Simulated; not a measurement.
**triplet GeH4: levels of theory compared**

We compute a comparison of 5 runs (UHF/STO-3G, U-r2SCAN/STO-3G, U-wB97X/STO-3G, UBLYP/STO-3G, UCCSDT(Q)/STO-3G) of triplet GeH4. 

Program for the calculation: unnamed code.

32 further runs of the same task are left out: 3 that didn't finish, 29 set aside as unsound or not needed.

## (1) Starting point

The species is GeH4 (5 atoms), meant as a triplet with charge 0. SMILES of the parent species: `[GeH4]`. The shape is that of a PBE0-D4/def2-TZVP optimisation. That shape belongs to the parent species and isn't relaxed for this state.

Bond lengths: Ge1–H2 1.534 Å, Ge1–H3 1.534 Å, Ge1–H4 1.534 Å, Ge1–H5 1.534 Å. Angles: H2–Ge1–H3 109.5°, H2–Ge1–H4 109.5°, H2–Ge1–H5 109.5°, H3–Ge1–H4 109.5°, H3–Ge1–H5 109.5°, H4–Ge1–H5 109.5°.

## (2) A single-point energy at UHF/STO-3G (run 1)

Input file job.yaml:

```yaml
basis:
  gaussian: {orbitals: STO-3G}
crystal:
  periodic: [false, false, false]
  atoms:
    - {symbol: Ge, position_ang: [0.000100, 0.000100, -0.000000]}
    - {symbol: H, position_ang: [1.148100, -0.756300, 0.680600]}
    - {symbol: H, position_ang: [-1.238800, -0.030000, 0.904200]}
    - {symbol: H, position_ang: [-0.329200, -0.669100, -1.340600]}
    - {symbol: H, position_ang: [0.419800, 1.455400, -0.244100]}
magnetization: {spin_polarized: true, initial_magnetization: 2}
hamiltonian: {xc: hf}
accuracy: high
```

On the command line:

```console
$ dft run job.yaml --threads 1 --pin off --max-ram 2610MiB --events-out events.jsonl --progress --plain --runs-dir runs
```

The program printed:

```text
Warning: RAYON_NUM_THREADS=1 ignored (pool sized by the plan → 1); use --threads N
Functional definition: HF
  name "HF"
  exchange = exact_x
  correlation = 0
288 factors; integrals over basis functions are off by at most 3.8e-9 eV
mean field evaluation 1: about -55878.4343 eV, gradient 7.6e0 eV
mean field evaluation 2: about -55878.5025 eV, gradient 7.6e0 eV
mean field evaluation 4: about -55880.2463 eV, gradient 2.9e0 eV
mean field evaluation 8: about -55880.5418 eV, gradient 1.3e0 eV
mean field evaluation 16: about -55882.1417 eV, gradient 1.1e-5 eV
mean field evaluation 32: about -55882.1631 eV, gradient 3.6e-2 eV
mean field evaluation 64: about -55877.0350 eV, gradient 7.7e0 eV
mean field evaluation 96: about -55882.1405 eV, gradient 1.0e-8 eV
mean field -55882.14284984 eV, -2053.6308714546 hartree, gradient 1.9e-8 eV, S^2 2.004924; 3 other end points of the search recorded, 0 dependent functions left out
reference -55882.14284984 eV, -2053.6308714546 hartree; 19, 17 occupied and 3, 5 virtual orbitals, 288 factors
Total energy: -55882.14284984 eV, -2053.6308714546 hartree
```

Run time: 0.36 s. Hardware: 1 thread of Arm Neoverse V1, shared host.

## (3) The energy at U-r2SCAN/STO-3G (run 2)

Input file in.yaml:

```yaml
crystal:
  periodic: [false, false, false]
  atoms:
    - {symbol: Ge, position_ang: [0.000100, 0.000100, -0.000000]}
    - {symbol: H, position_ang: [1.148100, -0.756300, 0.680600]}
    - {symbol: H, position_ang: [-1.238800, -0.030000, 0.904200]}
    - {symbol: H, position_ang: [-0.329200, -0.669100, -1.340600]}
    - {symbol: H, position_ang: [0.419800, 1.455400, -0.244100]}
basis:
  gaussian: {orbitals: STO-3G}
hamiltonian: {xc: {name: r2SCAN}}
accuracy: high
magnetization: {spin_polarized: true, initial_magnetization: 2}
```

On the command line:

```console
$ dft run in.yaml --threads 1 --pin off --max-ram 2610MiB --events-out events.jsonl --progress --plain --runs-dir runs
```

The program printed:

```text
Warning: RAYON_NUM_THREADS=1 ignored (pool sized by the plan → 1); use --threads N
Functional definition: r2SCAN
  name "r2SCAN"
  parameter k0 = 0.174
  parameter k1 = 0.065
  parameter a1 = 4.9479
  exchange = r2scan_x(k0 = k0, k1 = k1, a1 = a1)
  correlation = r2scan_c
288 factors; integrals over basis functions are off by at most 3.8e-9 eV
mean field evaluation 1: about -55888.9494 eV, gradient 8.2e1 eV
mean field evaluation 2: about -55907.4617 eV, gradient 3.5e1 eV
mean field evaluation 4: about -55916.2666 eV, gradient 1.6e1 eV
mean field evaluation 8: about -55921.4378 eV, gradient 3.3e0 eV
mean field evaluation 16: about -55921.7958 eV, gradient 6.5e-2 eV
mean field evaluation 32: about -55921.7959 eV, gradient 8.7e-8 eV
mean field evaluation 64: about -55921.7617 eV, gradient 1.6e0 eV
mean field evaluation 96: about -55921.7946 eV, gradient 2.5e-8 eV
mean field -55921.79590582 eV, -2055.0880943843 hartree, gradient 8.6e-8 eV, S^2 2.004399; 8 other end points of the search recorded, 0 dependent functions left out
reference -55921.79590668 eV, -2055.0880944158 hartree; 19, 17 occupied and 3, 5 virtual orbitals, 288 factors
Total energy: -55921.79590668 eV, -2055.0880944158 hartree
```

Run time: 18 s. Hardware: 1 thread of Arm Neoverse V1, shared host; peak memory 0.2 GiB.

Runs 3 to 4 aren't shown in full; the table further down has their settings and results.

## (4) The energy at UCCSDT(Q)/STO-3G (run 5)

in.yaml: that of step 3 with these lines changed.

```diff
@@ -1 +1,3 @@
+basis:
+  gaussian: {orbitals: STO-3G}
 crystal:
@@ -8,6 +10,5 @@
     - {symbol: H, position_ang: [0.419800, 1.455400, -0.244100]}
-basis:
-  gaussian: {orbitals: STO-3G}
-hamiltonian: {xc: {name: r2SCAN}}
+magnetization: {spin_polarized: true, initial_magnetization: 2}
+correlation: {method: ccsdt_q, frozen_orbitals: {Ge: 9, H: 0}}
 accuracy: high
-magnetization: {spin_polarized: true, initial_magnetization: 2}
+scf: {omitted_lower_state_checks: [cluster_reference, increment]}
```

On the command line:

```console
$ dft run in.yaml --threads 1 --pin off --max-ram 2610MiB --events-out events.jsonl --progress --plain --runs-dir runs
```

The program printed:

```text
Warning: RAYON_NUM_THREADS=1 ignored (pool sized by the plan → 1); use --threads N
[... 13 lines left out ...]
9 core orbitals not correlated: weight in the atoms' cores, before any rotation towards them, 1.000 or more for the frozen orbitals, at most 0.000 for the correlated occupied ones
[... 166 lines left out ...]
Total energy: -55883.55963709 eV, -2053.6829374260 hartree
Checks for a lower state left out: cluster_reference, increment
```

Run time: 3.9 s. Hardware: 1 thread of Arm Neoverse V1, shared host; peak memory 0.1 GiB.

## (5) The series

| run | level | frozen core orbitals | energy (Eh) | ⟨S²⟩ | wall time |
| --- | --- | --- | --- | --- | --- |
| 1 | UHF/STO-3G | – | -2053.630871 | 2.005 | 0.36 s |
| 2 | U-r2SCAN/STO-3G | – | -2055.088094 | 2.004 | 18 s |
| 3 | U-wB97X/STO-3G | – | -2055.064528 | 2.002 | 14 s |
| 4 | UBLYP/STO-3G | – | -2054.925762 | 2.001 | 7.8 s |
| 5 | UCCSDT(Q)/STO-3G | 9 | -2053.682937 | 2.005 | 3.9 s |

## (6) Summary of results

```
                                          quantity           value
                               run 5: total energy  -2053.68294 Eh
run 5: correlation energy (9 core orbitals frozen)       -52.1 mEh
          run 5: ⟨S²⟩ of the reference determinant           2.005
                              run 5: T1 diagnostic           0.036
```

Totals of different functionals can't be ranked against each other. In runs 1, 2, 3, 4, 5 the basis is minimal, so the values are rough. All runs together took 44 s, the longest 18 s.
